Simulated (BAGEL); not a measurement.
# CH5ClOSi (SMILES C[SiH](O)Cl): B3LYP/6-31G(d) (density fitting with qzvpp-jkfit, spherical functions)

Aim: the energy change on altering one bond length of CH5ClOSi at B3LYP/6-31G* (density fitting with qzvpp-jkfit, spherical functions), from 2 runs. 

Program for the calculation: BAGEL 1.2.2.

2 further runs of the same task are left out: 2 set aside as unsound or not needed.

## Step 1: The structure to begin with

The species is CH5ClOSi (9 atoms), meant as a singlet with charge 0. SMILES: `C[SiH](O)Cl`. The coordinates come from a PBE0-D4/def2-TZVP relaxation. This is one conformer, not always the lowest.

Bond lengths: C1–Si2 1.852 Å, Si2–O3 1.636 Å, Si2–Cl4 2.066 Å, C1–H5 1.092 Å, C1–H6 1.093 Å, C1–H7 1.093 Å, Si2–H8 1.477 Å, O3–H9 0.958 Å. Some angles: C1–Si2–O3 113.3°, C1–Si2–Cl4 107.5°, O3–Si2–Cl4 109.8°, C1–Si2–H8 112.9°, O3–Si2–H8 105.4°, Cl4–Si2–H8 107.8°, Si2–C1–H5 110.4°, Si2–C1–H6 110.2°, Si2–C1–H7 111.1°, Si2–O3–H9 118.5°.

## Step 2: A single-point energy at B3LYP/6-31G(d) (density fitting with qzvpp-jkfit, spherical functions)

Contents of job.json:

```json
{ "bagel" : [

{
  "title" : "molecule",
  "basis" : "6-31gs.json",
  "df_basis" : "qzvpp-jkfit",
  "angstrom" : "true",
  "geometry" : [
    { "atom" : "C", "xyz" : [   -0.641500,    0.901700,   -0.409300 ] },
    { "atom" : "Si", "xyz" : [    0.027400,   -0.687800,    0.266100 ] },
    { "atom" : "O", "xyz" : [    1.352500,   -0.484900,    1.204600 ] },
    { "atom" : "Cl", "xyz" : [    0.486800,   -1.901400,   -1.341000 ] },
    { "atom" : "H", "xyz" : [   -1.541000,    0.716400,   -1.000900 ] },
    { "atom" : "H", "xyz" : [   -0.897100,    1.581200,    0.407800 ] },
    { "atom" : "H", "xyz" : [    0.090600,    1.394200,   -1.054100 ] },
    { "atom" : "H", "xyz" : [   -0.945300,   -1.408100,    1.111900 ] },
    { "atom" : "H", "xyz" : [    2.156100,   -0.157700,    0.797700 ] }
  ]
},
{
  "title" : "ks",
  "xc_func" : "b3lyp"
},
{
  "title" : "print",
  "file" : "orbitals.molden",
  "orbitals" : "true"
}

]}
```

The basis set 6-31G* is read from a file made from the Basis Set Exchange's data (not shown).

Run with:

```bash
$ BAGEL_NUM_THREADS=1 BAGEL job.json > job.out
```

The program printed:

```text
* using 1 threads per process

  ===============================================================
  ===============================================================

  *** Geometry ***

  { "atom" : "C", "xyz" : [     -1.212259,      1.703966,     -0.773465 ] },
  { "atom" : "Si", "xyz" : [      0.051778,     -1.299754,      0.502856 ] },
  { "atom" : "O", "xyz" : [      2.555855,     -0.916328,      2.276364 ] },
  { "atom" : "Cl", "xyz" : [      0.919919,     -3.593125,     -2.534123 ] },
  { "atom" : "H", "xyz" : [     -2.912068,      1.353800,     -1.891427 ] },
  { "atom" : "H", "xyz" : [     -1.695273,      2.988035,      0.770630 ] },
  { "atom" : "H", "xyz" : [      0.171209,      2.634656,     -1.991960 ] },
  { "atom" : "H", "xyz" : [     -1.786358,     -2.660923,      2.101186 ] },
  { "atom" : "H", "xyz" : [      4.074438,     -0.298010,      1.507435 ] },

  Number of auxiliary basis functions:      498

  Since a DF basis is specified, we compute 2- and 3-index integrals:
    o Being stored without compression. Storage requirement is 0.022 GB

  Number of basis functions:       74
  Number of electrons      :       50

    * METHOD: MOLECULE                             0.26

  *** Kohn-Sham DFT ***

    * Removing 16818 points whose weight is below 1.00e-10
    * Grid points: 117336

  === Nuclear Repulsion ===
   224.2007675682

       - DIIS with orbital gradients will be used.

  === KS iteration (b3lyp / 6-31gs.json) ===
      0       -831.96134589          0.12573907           0.42
      1       -778.54284720          0.19059918           0.40
      2       -787.15383704          0.14451431           0.40
      3       -845.34234339          0.16175898           0.39
      4       -865.87059778          0.02215417           0.39
      5       -865.79181209          0.02723773           0.40
      6       -866.03019910          0.01210180           0.40
      7       -866.10357155          0.00689077           0.40
      8       -866.12318387          0.00150615           0.40
      9       -866.12435512          0.00028759           0.40
     10       -866.12439023          0.00004949           0.40
     11       -866.12439125          0.00001484           0.41
     12       -866.12439136          0.00000323           0.40
     13       -866.12439136          0.00000108           0.40
     14       -866.12439136          0.00000040           0.40
     15       -866.12439136          0.00000014           0.40
     16       -866.12439136          0.00000002           0.41
     17       -866.12439136          0.00000001           0.40
    * SCF iteration converged.

    * Permanent dipole moment:
           (   -0.075039,    -0.899245,    -0.008634) a.u.

    * METHOD: KS                                   7.87

    * METHOD: PRINT                                0.01

  ===============================================================
```

Wall time 8.4 s (1 thread of Arm Neoverse V1, shared host); peak memory 0.44 GiB.

## Step 3: The distorted shape, same level

Contents of input.json:

```json
{ "bagel" : [

{
  "title" : "molecule",
  "basis" : "6-31gs.json",
  "df_basis" : "qzvpp-jkfit",
  "angstrom" : true,
  "geometry" : [
    { "atom" : "C", "xyz" : [   -1.007579,    0.655430,   -0.086874 ] },
    { "atom" : "Si", "xyz" : [   -0.338679,   -0.934070,    0.588526 ] },
    { "atom" : "O", "xyz" : [    0.986421,   -0.731170,    1.527026 ] },
    { "atom" : "Cl", "xyz" : [    0.120721,   -2.147670,   -1.018574 ] },
    { "atom" : "H", "xyz" : [   -1.907079,    0.470130,   -0.678474 ] },
    { "atom" : "H", "xyz" : [   -1.263179,    1.334930,    0.730226 ] },
    { "atom" : "H", "xyz" : [    0.090600,    1.394200,   -1.054100 ] },
    { "atom" : "H", "xyz" : [   -1.311379,   -1.654370,    1.434326 ] },
    { "atom" : "H", "xyz" : [    1.790021,   -0.403970,    1.120126 ] }
  ]
},
{
  "title" : "ks",
  "xc_func" : "b3lyp"
},
{
  "title" : "print",
  "file" : "orbitals.molden",
  "orbitals" : true
}

]}
```

The basis set 6-31G* is read from a file made from the Basis Set Exchange's data (not shown).

Run with:

```bash
$ BAGEL_NUM_THREADS=1 BAGEL input.json > input.out
```

The program printed:

```text
* using 1 threads per process

  ===============================================================
  ===============================================================

  *** Geometry ***

  { "atom" : "C", "xyz" : [     -1.904048,      1.238583,     -0.164168 ] },
  { "atom" : "Si", "xyz" : [     -0.640011,     -1.765136,      1.112153 ] },
  { "atom" : "O", "xyz" : [      1.864066,     -1.381711,      2.885661 ] },
  { "atom" : "Cl", "xyz" : [      0.228130,     -4.058508,     -1.924826 ] },
  { "atom" : "H", "xyz" : [     -3.603857,      0.888417,     -1.282130 ] },
  { "atom" : "H", "xyz" : [     -2.387062,      2.522652,      1.379927 ] },
  { "atom" : "H", "xyz" : [      0.171209,      2.634656,     -1.991960 ] },
  { "atom" : "H", "xyz" : [     -2.478147,     -3.126306,      2.710483 ] },
  { "atom" : "H", "xyz" : [      3.382649,     -0.763393,      2.116731 ] },

  Number of auxiliary basis functions:      498

  Since a DF basis is specified, we compute 2- and 3-index integrals:
    o Being stored without compression. Storage requirement is 0.022 GB

  Number of basis functions:       74
  Number of electrons      :       50

    * METHOD: MOLECULE                             0.26

  *** Kohn-Sham DFT ***

    * Removing 16258 points whose weight is below 1.00e-10
    * Grid points: 117896

  === Nuclear Repulsion ===
   222.3907930588

       - DIIS with orbital gradients will be used.

  === KS iteration (b3lyp / 6-31gs.json) ===
      0       -832.42671555          0.12503568           0.42
      1       -785.02793589          0.19605232           0.39
      2       -827.26319578          0.13672566           0.39
      3       -850.39567522          0.14052321           0.39
      4       -865.56079745          0.03127160           0.39
      5       -865.86815832          0.02124803           0.40
      6       -866.03063014          0.00534050           0.40
      7       -866.04489033          0.00359324           0.40
      8       -866.05047426          0.00066725           0.40
      9       -866.05066358          0.00015780           0.39
     10       -866.05067800          0.00005543           0.40
     11       -866.05067902          0.00003199           0.40
     12       -866.05067944          0.00000418           0.40
     13       -866.05067945          0.00000222           0.40
     14       -866.05067945          0.00000130           0.40
     15       -866.05067945          0.00000019           0.39
     16       -866.05067945          0.00000009           0.40
     17       -866.05067945          0.00000002           0.40
     18       -866.05067945          0.00000001           0.40
    * SCF iteration converged.

    * Permanent dipole moment:
           (    0.044955,    -0.800306,    -0.119079) a.u.

    * METHOD: KS                                   8.18

    * METHOD: PRINT                                0.01

  ===============================================================
```

Run time: 8.7 s. Hardware: 1 thread of Arm Neoverse V1, shared host; peak memory 0.44 GiB.

## Step 4: What came out

Level: B3LYP/6-31G* (density fitting with qzvpp-jkfit, spherical functions).

| quantity | value |
| --- | --- |
| first shape: total energy | -866.12439 Eh |
| first shape: dipole moment | 2.29 D |
| first shape: HOMO energy | -8.24 eV |
| first shape: LUMO energy | 0.91 eV |
| first shape: HOMO–LUMO gap | 9.15 eV |
| distorted shape: total energy | -866.05068 Eh |
| distorted shape: dipole moment | 2.06 D |
| distorted shape: HOMO energy | -8.31 eV |
| distorted shape: LUMO energy | -0.85 eV |
| distorted shape: HOMO–LUMO gap | 7.45 eV |
| energy change with the C1–H7 bond stretched from 1.093 to 1.639 Å | 2.006 eV |

What this shows: With the C1–H7 bond stretched from 1.093 to 1.639 Å the energy rises by 2.01 eV (194 kJ/mol). The first shape isn't relaxed at this level, so the change isn't measured from a minimum.
